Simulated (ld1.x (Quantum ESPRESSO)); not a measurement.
# Pseudopotential generation for Nd: ultrasoft, PBEsol

Do these settings give a usable potential? It is generated, then checked for transferability, scattering, ghosts and hardness.

Program: ld1.x (Quantum ESPRESSO) 7.5. Reference atom: PBEsol, scalar-relativistic, spherical and spin-unpolarised. All values are calculated.

15 further runs of the same task are left out: 8 that didn't finish, 7 set aside as unsound or not needed.

## (1) Starting point

Typed settings, in words:

* element: neodymium (Nd, Z = 60)
* type: ultrasoft
* frozen core: [Kr] 4d10
* valence charge: 14
* reference configuration: 4f4 5s2 5p6 5d1 6s1 6p0
* partial waves: 5s (bound): rcut 1.90, rcutus 2.25 bohr; 6s (bound): rcut 1.90, rcutus 2.25 bohr; 5p (bound): rcut 2.30, rcutus 2.80 bohr; 6p (bound, empty): rcut 2.30, rcutus 2.80 bohr; 5d (bound): rcut 2.10, rcutus 2.65 bohr; 5d channel at 0.45 Ry: rcut 2.10, rcutus 2.65 bohr; 4f (bound): rcut 1.55, rcutus 1.80 bohr; 4f channel at 2.8 Ry: rcut 1.55, rcutus 1.80 bohr
* local potential: all-electron potential smoothed inside 1.35 bohr (lloc = -2)
* core correction: not asked for
* augmentation charge: PSQ, inside the norm-conserving radii

The outer shells as boxes (Hund's rule for the drawing; the calculation is spin-unpolarised):

```
[Kr] core
4d [↑↓][↑↓][↑↓][↑↓][↑↓]
4f [↑ ][↑ ][↑ ][↑ ][  ][  ][  ]
5s [↑↓]
5p [↑↓][↑↓][↑↓]
5d [↑ ][  ][  ][  ][  ]
6s [↑ ]
6p [  ][  ][  ]
```

An earlier all-electron run gives the scale for the radii.

All-electron outer shells of the reference configuration (PBEsol, scalar-relativistic, ld1.x):

| shell | level (eV) | outermost node (bohr) | outermost maximum (bohr) |
| --- | --- | --- | --- |
| 4p | -224.66 | 0.32 | 0.59 |
| 4d | -115.51 | 0.29 | 0.62 |
| 5s | -39.30 | 0.72 | 1.32 |
| 5p | -20.99 | 0.77 | 1.50 |
| 6s | -3.10 | 1.78 | 3.88 |
| 5d | -1.29 | 0.88 | 2.29 |
| 6p | -1.02 | 2.16 | 5.30 |
| 4f | -0.71 | – | 0.67 |

## (2) The generation run

File Nd.in:

```
 &input
   title='Nd', zed=60., rel=1, dft='PBESOL', iswitch=3,
   config='[Xe] 4f4 5d1 6s1 6p0',
   nld=4, rlderiv=3.05, eminld=-5.0, emaxld=5.0, deld=0.02
 /
 &inputp
   pseudotype=3, tm=.true., lloc=-2, rcloc=1.35,
   nlcc=.false.,
   which_augfun='PSQ', rmatch_augfun_nc=.true.,
   file_pseudopw='Nd.UPF', file_wfcaegen='ae.wfc', file_wfcncgen='nc.wfc', file_beta='beta', file_chi='chi', file_wfcusgen='us.wfc'
 /
8
5S  1  0   2.00   0.00  1.90  2.25  0.0
6S  2  0   1.00   0.00  1.90  2.25  0.0
5P  2  1   6.00   0.00  2.30  2.80  0.0
6P  3  1   0.00   0.00  2.30  2.80  0.0
5D  3  2   1.00   0.00  2.10  2.65  0.0
5D  3  2   0.00   0.45  2.10  2.65  0.0
4F  4  3   4.00   0.00  1.55  1.80  0.0
4F  4  3   0.00   2.80  1.55  1.80  0.0
 &test
   configts(1)='4f4 5s2 5p6 5d1 6s1 6p0'
 /
```

Command:

```
$ ld1.x < Nd.in > Nd.out
```

What the program wrote to Nd.out (without the banner and most projector matrices):

```text
     Program LD1 v.7.5
     --------------------------- All-electron run ----------------------------

     Nd
     scalar relativistic calculation

     atomic number is 60.00
     dft =PBESOL   lsd =0 sic =0 latt =0  beta=0.20 tr2=1.0E-14
     Exchange-correlation= PBESOL
                           (   1   4  10   8   0   0   0)
     mesh =1257 r(mesh) = 100.04854 a.u. xmin = -7.00 dx = 0.01250
     1 Ry =  13.60569312 eV, c = 137.03599908

     n l     nl                  e(Ry)          e(Ha)          e(eV)
     1 0     1S 1( 2.00)     -3188.6331     -1594.3165    -43383.5634
     2 0     2S 1( 2.00)      -515.6967      -257.8483     -7016.4105
     2 1     2P 1( 6.00)      -461.0450      -230.5225     -6272.8362
     3 0     3S 1( 2.00)      -111.8088       -55.9044     -1521.2368
     3 1     3P 1( 6.00)       -94.5760       -47.2880     -1286.7714
     4 0     4S 1( 2.00)       -22.1575       -11.0787      -301.4678
     4 1     4P 1( 6.00)       -16.5122        -8.2561      -224.6598
     3 2     3D 1(10.00)       -70.6586       -35.3293      -961.3591
     5 0     5S 1( 2.00)        -2.8888        -1.4444       -39.3041
     5 1     5P 1( 6.00)        -1.5425        -0.7713       -20.9870
     4 2     4D 1(10.00)        -8.4899        -4.2450      -115.5111
     4 3     4F 1( 4.00)        -0.0520        -0.0260        -0.7079
     5 2     5D 1( 1.00)        -0.0946        -0.0473        -1.2869
     6 0     6S 1( 1.00)        -0.2282        -0.1141        -3.1046
     6 1     6P 1( 0.00)        -0.0747        -0.0374        -1.0168

     final scf error:  8.9E-16 reached in  34 iterations

     Etot =  -19240.814563 Ry,   -9620.407282 Ha, -261784.618382 eV

     Ekin =   20477.904129 Ry,   10238.952064 Ha,  278616.079375 eV
     Encl =  -46743.899223 Ry,  -23371.949612 Ha, -635983.148204 eV
     Eh   =    7462.453679 Ry,    3731.226839 Ha,  101531.854700 eV
     Exc  =    -437.273147 Ry,    -218.636574 Ha,   -5949.404253 eV

     normalization and overlap integrals

     s(1S/1S) =  1.000000  <r> =   0.0236  <r2> =    0.0008  r(max) =   0.0151
     s(2S/2S) =  1.000000  <r> =   0.1010  <r2> =    0.0120  r(max) =   0.0857
     s(2P/2P) =  1.000000  <r> =   0.0888  <r2> =    0.0096  r(max) =   0.0693
     s(3S/3S) =  1.000000  <r> =   0.2664  <r2> =    0.0811  r(max) =   0.2449
     s(3P/3P) =  1.000000  <r> =   0.2646  <r2> =    0.0811  r(max) =   0.2389
     s(4S/4S) =  1.000000  <r> =   0.6074  <r2> =    0.4163  r(max) =   0.5659
     s(4P/4P) =  1.000000  <r> =   0.6432  <r2> =    0.4705  r(max) =   0.5875
     s(3D/3D) =  1.000000  <r> =   0.2418  <r2> =    0.0688  r(max) =   0.1956
     s(5S/5S) =  1.000000  <r> =   1.4748  <r2> =    2.4492  r(max) =   1.3240
     s(5P/5P) =  1.000000  <r> =   1.7378  <r2> =    3.4395  r(max) =   1.5003
     s(4D/4D) =  1.000000  <r> =   0.7070  <r2> =    0.5803  r(max) =   0.6176
     s(4F/4F) =  1.000003  <r> =   1.1568  <r2> =    2.0149  r(max) =   0.6657
     s(5D/5D) =  1.000000  <r> =   3.6471  <r2> =   17.0047  r(max) =   2.2948
     s(6S/6S) =  1.000000  <r> =   4.5839  <r2> =   23.9411  r(max) =   3.8793
     s(6P/6P) =  1.000000  <r> =   6.5388  <r2> =   49.4419  r(max) =   5.3024

     ------------------------ End of All-electron run ------------------------

     --------------------- Generating US pseudopotential ---------------------

      Generating local potential from pseudized AE potential:
      Matching radius rcloc =   1.3500
      Enforcing V''(0)=0 (lloc=-2)

      Local pseudo, rcloc= 1.358 Estimated cut-off energy=    17.04 Ry
      Wfc-us  5S rcutus= 2.238  Estimated cut-off energy=    10.84 Ry
      Wfc-us  6S rcutus= 2.238  Estimated cut-off energy=    21.45 Ry
      Wfc-us  5P rcutus= 2.803  Estimated cut-off energy=    10.90 Ry
      Wfc-us  6P rcutus= 2.803  Estimated cut-off energy=    20.17 Ry
      Wfc-us  5D rcutus= 2.666  Estimated cut-off energy=    15.76 Ry
      Wfc-us  5D rcutus= 2.666  Estimated cut-off energy=    17.42 Ry
      Wfc-us  4F rcutus= 1.787  Estimated cut-off energy=    49.68 Ry
      Wfc-us  4F rcutus= 1.787  Estimated cut-off energy=    44.43 Ry

     Q pseudized with Bessel functions
     Expected ecutrho=     244.9688 due to l1=  3   l2=  3

     ------------------- End of pseudopotential generation -------------------

     [... the all-electron block is printed once more ...]


     Computing logarithmic derivative in   3.04021
     Computing logarithmic derivative in   3.04021
     Computing the partial wave expansion
     R is outside the sphere for l=    0 j= 0.00
     R is outside the sphere for l=    0 j= 0.00
     R is outside the sphere for l=    1 j= 0.00
     R is outside the sphere for l=    1 j= 0.00
     R is outside the sphere for l=    2 j= 0.00
     R is outside the sphere for l=    2 j= 0.00
     R is outside the sphere for l=    3 j= 0.00
     R is outside the sphere for l=    3 j= 0.00

     ---------------------- Testing the pseudopotential ----------------------

     Nd
     scalar relativistic calculation

     atomic number is 60.00   valence charge is 14.00
     dft =PBESOL   lsd =0 sic =0 latt =0  beta=0.20 tr2=1.0E-14
     mesh =1257 r(mesh) = 100.04854 xmin = -7.00 dx = 0.01250

     n l     nl             e AE (Ry)        e PS (Ry)    De AE-PS (Ry)
     4 3     4F   1( 4.00)       -0.05203       -0.05197       -0.00006
     1 0     5S   1( 2.00)       -2.88880       -2.88880       -0.00000
     2 1     5P   1( 6.00)       -1.54251       -1.54252        0.00000
     3 2     5D   1( 1.00)       -0.09459       -0.09459       -0.00000
     2 0     6S   1( 1.00)       -0.22818       -0.22818       -0.00000
     3 1     6P   1( 0.00)       -0.07473       -0.07473        0.00000

     eps = 9.3E-15  iter = 17

     Etot =  -19240.814563 Ry,   -9620.407282 Ha, -261784.618382 eV
     Etotps =  -112.681657 Ry,     -56.340829 Ha,   -1533.112051 eV

     Ekin =      27.715565 Ry,      13.857782 Ha,     377.089465 eV
     Encl =    -266.373734 Ry,    -133.186867 Ha,   -3624.199284 eV
     Ehrt =     101.273998 Ry,      50.636999 Ha,    1377.902940 eV
     Ecxc =     -13.517031 Ry,      -6.758516 Ha,    -183.908577 eV
     Epseu=      38.219545 Ry,      19.109773 Ha,     520.003405 eV

     ---------------------- End of pseudopotential test ----------------------
```

Wall time 2.7 s (1 thread of Neoverse-V1, shared host). This counts the later configuration tests of the new file too.

All-electron and pseudo partial waves u(r) = r·R(r), from the program's wave files:

```tsv
r (bohr)	4f AE	4f PS	6p AE	6p PS
0.140	0.1186	0.0006	0.0422	0.0130
0.280	0.4827	0.0083	0.0188	0.0501
0.420	0.7830	0.0376	-0.0806	0.1057
0.560	0.9243	0.1017	-0.0888	0.1716
0.700	0.9458	0.2031	-0.0305	0.2383
0.840	0.9031	0.3283	0.0443	0.2962
0.980	0.8330	0.4514	0.1070	0.3375
1.120	0.7552	0.5442	0.1478	0.3571
1.260	0.6789	0.5881	0.1663	0.3530
1.400	0.6078	0.5816	0.1656	0.3267
1.540	0.5433	0.5401	0.1503	0.2821
1.680	0.4856	0.4857	0.1245	0.2252
1.820	0.4345	0.4345	0.0917	0.1622
1.960	0.3895	0.3895	0.0548	0.0990
2.100	0.3499	0.3499	0.0158	0.0397
2.240	0.3151	0.3151	-0.0237	-0.0132
2.380	0.2845	0.2845	-0.0627	-0.0593
2.520	0.2577	0.2577	-0.1003	-0.0997
2.660	0.2340	0.2340	-0.1362	-0.1362
2.800	0.2132	0.2132	-0.1700	-0.1700
2.940	0.1949	0.1949	-0.2015	-0.2015
3.080	0.1786	0.1786	-0.2308	-0.2308
3.220	0.1642	0.1642	-0.2579	-0.2579
3.360	0.1514	0.1514	-0.2826	-0.2826
3.500	0.1400	0.1400	-0.3053	-0.3053
3.640	0.1298	0.1298	-0.3257	-0.3257
```

## (3) Configuration tests

File Nd.test.in:

```
 &input
   title='Nd', zed=60., rel=1, dft='PBESOL', iswitch=2,
   config='[Xe] 4f4 5d1 6s1 6p0'
 /
 &test
   file_pseudo='Nd.UPF', nconf=8,
   configts(1)='4f4 5s2 5p6 5d1 6s1 6p0',
   configts(2)='4f4 5s2 5p6 5d0 6s2 6p0',
   configts(3)='4f4 5s2 5p6 5d0 6s1 6p0',
   configts(4)='4f4 5s2 5p6 5d0 6s0 6p0',
   configts(5)='4f3 5s2 5p6 5d1 6s1 6p0',
   configts(6)='4f2 5s2 5p6 5d0 6s0 6p0',
   configts(7)='4f4 5s2 5p6 5d0 6s0 6p1',
   configts(8)='4f3 5s2 5p6 5d1 6s2 6p0'
 /
```

Command:

```
$ ld1.x < Nd.test.in > Nd.test.out
```

Nd.test.out, the pseudopotential blocks:

```text
     ---------------------- Testing the pseudopotential ----------------------

     Nd
     scalar relativistic calculation

     atomic number is 60.00   valence charge is 14.00
     dft =PBESOL   lsd =0 sic =0 latt =0  beta=0.20 tr2=1.0E-14
     mesh =1257 r(mesh) = 100.04854 xmin = -7.00 dx = 0.01250

     n l     nl             e AE (Ry)        e PS (Ry)    De AE-PS (Ry)
     4 3     4F   1( 4.00)       -0.05203       -0.05197       -0.00006
     1 0     5S   1( 2.00)       -2.88880       -2.88880       -0.00000
     2 1     5P   1( 6.00)       -1.54251       -1.54252        0.00000
     3 2     5D   1( 1.00)       -0.09459       -0.09459       -0.00000
     2 0     6S   1( 1.00)       -0.22818       -0.22818       -0.00000
     3 1     6P   1( 0.00)       -0.07473       -0.07473        0.00000

     eps = 6.5E-15  iter = 37

     Etot =  -19240.814563 Ry,   -9620.407282 Ha, -261784.618381 eV
     Etotps =  -112.681657 Ry,     -56.340828 Ha,   -1533.112045 eV

     Ekin =      27.715565 Ry,      13.857782 Ha,     377.089472 eV
     Encl =    -266.373734 Ry,    -133.186867 Ha,   -3624.199283 eV
     Ehrt =     101.273998 Ry,      50.636999 Ha,    1377.902938 eV
     Ecxc =     -13.517031 Ry,      -6.758516 Ha,    -183.908577 eV
     Epseu=      38.219545 Ry,      19.109773 Ha,     520.003405 eV

     ---------------------- End of pseudopotential test ----------------------

     ---------------------- Testing the pseudopotential ----------------------

     Nd
     [...]
     n l     nl             e AE (Ry)        e PS (Ry)    De AE-PS (Ry)
     4 3     4F   1( 4.00)       -0.13127       -0.13274        0.00147
     1 0     5S   1( 2.00)       -2.97586       -2.97401       -0.00185
     2 1     5P   1( 6.00)       -1.62408       -1.62250       -0.00158
     3 2     5D   1( 0.00)       -0.14202       -0.14141       -0.00061
     2 0     6S   1( 2.00)       -0.25871       -0.25854       -0.00017
     3 1     6P   1( 0.00)       -0.08940       -0.08945        0.00004

     eps = 7.5E-15  iter = 29

     Etot =  -19240.940559 Ry,   -9620.470279 Ha, -261786.332642 eV
     Etotps =  -112.807890 Ry,     -56.403945 Ha,   -1534.829533 eV
     dEtot_ae =      -0.125996 Ry
     dEtot_ps =      -0.126233 Ry,   Delta E=       0.000237 Ry

     [...]
     ---------------------- End of pseudopotential test ----------------------

     ---------------------- Testing the pseudopotential ----------------------

     Nd
     [...]
     n l     nl             e AE (Ry)        e PS (Ry)    De AE-PS (Ry)
     4 3     4F   1( 4.00)       -0.56565       -0.56405       -0.00160
     1 0     5S   1( 2.00)       -3.41579       -3.41521       -0.00058
     2 1     5P   1( 6.00)       -2.06296       -2.06269       -0.00027
     3 2     5D   1( 0.00)       -0.53851       -0.53839       -0.00011
     2 0     6S   1( 1.00)       -0.60250       -0.60297        0.00047
     3 1     6P   1( 0.00)       -0.38282       -0.38404        0.00121

     eps = 3.0E-15  iter =149

     Etot =  -19240.513031 Ry,   -9620.256516 Ha, -261780.515835 eV
     Etotps =  -112.380146 Ry,     -56.190073 Ha,   -1529.009781 eV
     dEtot_ae =       0.301532 Ry
     dEtot_ps =       0.301511 Ry,   Delta E=       0.000021 Ry

     [...]
     ---------------------- End of pseudopotential test ----------------------

     ---------------------- Testing the pseudopotential ----------------------

     Nd
     [...]
     n l     nl             e AE (Ry)        e PS (Ry)    De AE-PS (Ry)
     4 3     4F   1( 4.00)       -1.07310       -1.06540       -0.00770  !
     1 0     5S   1( 2.00)       -3.92943       -3.93206        0.00263
     2 1     5P   1( 6.00)       -2.57216       -2.57536        0.00320
     3 2     5D   1( 0.00)       -0.99284       -0.99525        0.00241
     2 0     6S   1( 0.00)       -0.97246       -0.97605        0.00359
     3 1     6P   1( 0.00)       -0.69662       -0.70382        0.00719  !

     eps = 9.0E-15  iter = 31

     Etot =  -19239.727324 Ry,   -9619.863662 Ha, -261769.825735 eV
     Etotps =  -111.592518 Ry,     -55.796259 Ha,   -1518.293549 eV
     dEtot_ae =       1.087239 Ry
     dEtot_ps =       1.089139 Ry,   Delta E=      -0.001900 Ry

     [...]
     ---------------------- End of pseudopotential test ----------------------
```

4 tests gave no usable energy difference (4f3 5s2 5p6 5d1 6s1 6p0; 4f2 5s2 5p6 5d0 6s0 6p0; 4f4 5s2 5p6 5d0 6s0 6p1; 4f3 5s2 5p6 5d1 6s2 6p0); the test run stopped with "negative rho".

Excitation and ionisation energies from 4f4 5s2 5p6 5d1 6s1 6p0, with the error of the potential.

```tsv
valence configuration	charge	ΔE all-electron (eV)	error AE − PS (meV)
4f4 5s2 5p6 5d0 6s2 6p0	0	-1.714	+3.2
4f4 5s2 5p6 5d0 6s1 6p0	+1	4.103	+0.3
4f4 5s2 5p6 5d0 6s0 6p0	+2	14.793	-26
```

## (4) Logarithmic derivatives

Taken from the files of the generation run. The phase is arctan(r·u′/u) with u = r·R, unwrapped, with energies in Ry. A pole is an energy at which the radial function vanishes at the test radius. The pseudo phase is shifted by a multiple of π to meet the all-electron one at the reference energy. Levels narrower than the energy grid can be missing from the poles. Left out: s, p, where the overlap operator is not positive , so their phases aren't trusted. The last column is the largest difference on the grid between −1 and +1 Ry.

```tsv
channel	radius (bohr)	reference (Ry)	poles AE	poles PS	window around the reference with phases within 0.05 rad (Ry)	largest difference near zero (rad)
d	3.04	-0.09	0.77	0.77	below 2.6	0.000
f	3.04	-0.05	0.01, 3.38	0.01, 3.38	the whole range	0.005
```

Phases (rad) along the scan:

```tsv
E (Ry)	f AE	f PS	d AE	d PS
-5.00	1.432	1.432	1.421	1.421
-4.48	1.425	1.425	1.412	1.412
-3.96	1.417	1.417	1.401	1.401
-3.44	1.407	1.407	1.388	1.388
-2.92	1.396	1.396	1.370	1.370
-2.40	1.381	1.381	1.347	1.347
-1.88	1.362	1.362	1.312	1.312
-1.36	1.336	1.336	1.252	1.252
-0.84	1.293	1.293	1.118	1.118
-0.32	1.174	1.174	0.510	0.510
0.20	-1.825	-1.824	-1.229	-1.229
0.72	-2.034	-2.031	-1.556	-1.556
1.24	-2.501	-2.492	-1.683	-1.683
1.76	-3.856	-3.847	-1.793	-1.795
2.28	-4.434	-4.433	-1.968	-1.982
2.80	-4.611	-4.611	-2.503	-2.638
3.32	-4.704	-4.703	-3.899	-4.084
3.84	-4.773	-4.771	-4.389	-4.471
4.36	-4.844	-4.838	-4.542	-4.603
4.88	-4.951	-4.929	-4.618	-4.678
```

## (5) Cutoff and ghost test in a Bessel basis

A separate test, outside the generator: the pseudo-atom's Hamiltonian at the reference potential is diagonalised in spherical Bessel functions j_l(qr) that vanish at 20 bohr, with q² up to the cutoff.

No cutoffs are read. The overlap operator is not positive in s, p (lowest eigenvalue -1.104), so the test is not defined there. The ghost test is not conclusive.

## (6) Summary of results

| quantity | value |
| --- | --- |
| cutoffs | not determined |
| bound ghosts | not determined |
| largest test error (AE − PS) | -26 meV, for 4f4 5s2 5p6 5d0 6s0 6p0 (4 tests unsolved) |
| largest phase difference near zero energy, channels read | 0.005 rad |
| lowest eigenvalue of the overlap (Bessel basis) | -1.104 (s) |
| density cutoff estimated by the generator | 245 Ry |

What this shows: The overlap operator is not positive definite in s, p, so a plane-wave run would break down once the basis is large enough. By total energies transferability is fair where solved: the largest error is 26 meV on 14.8 eV, for 4f4 5s2 5p6 5d0 6s0 6p0. The test run broke off, so later configurations gave nothing; the verdict rests on few tests. No cutoffs are read. Ghosts could not be judged. Near zero energy the phases of the channels with partial waves that could be evaluated agree within 0.005 rad. These are tests on the free atom; a crystal test is still owed.
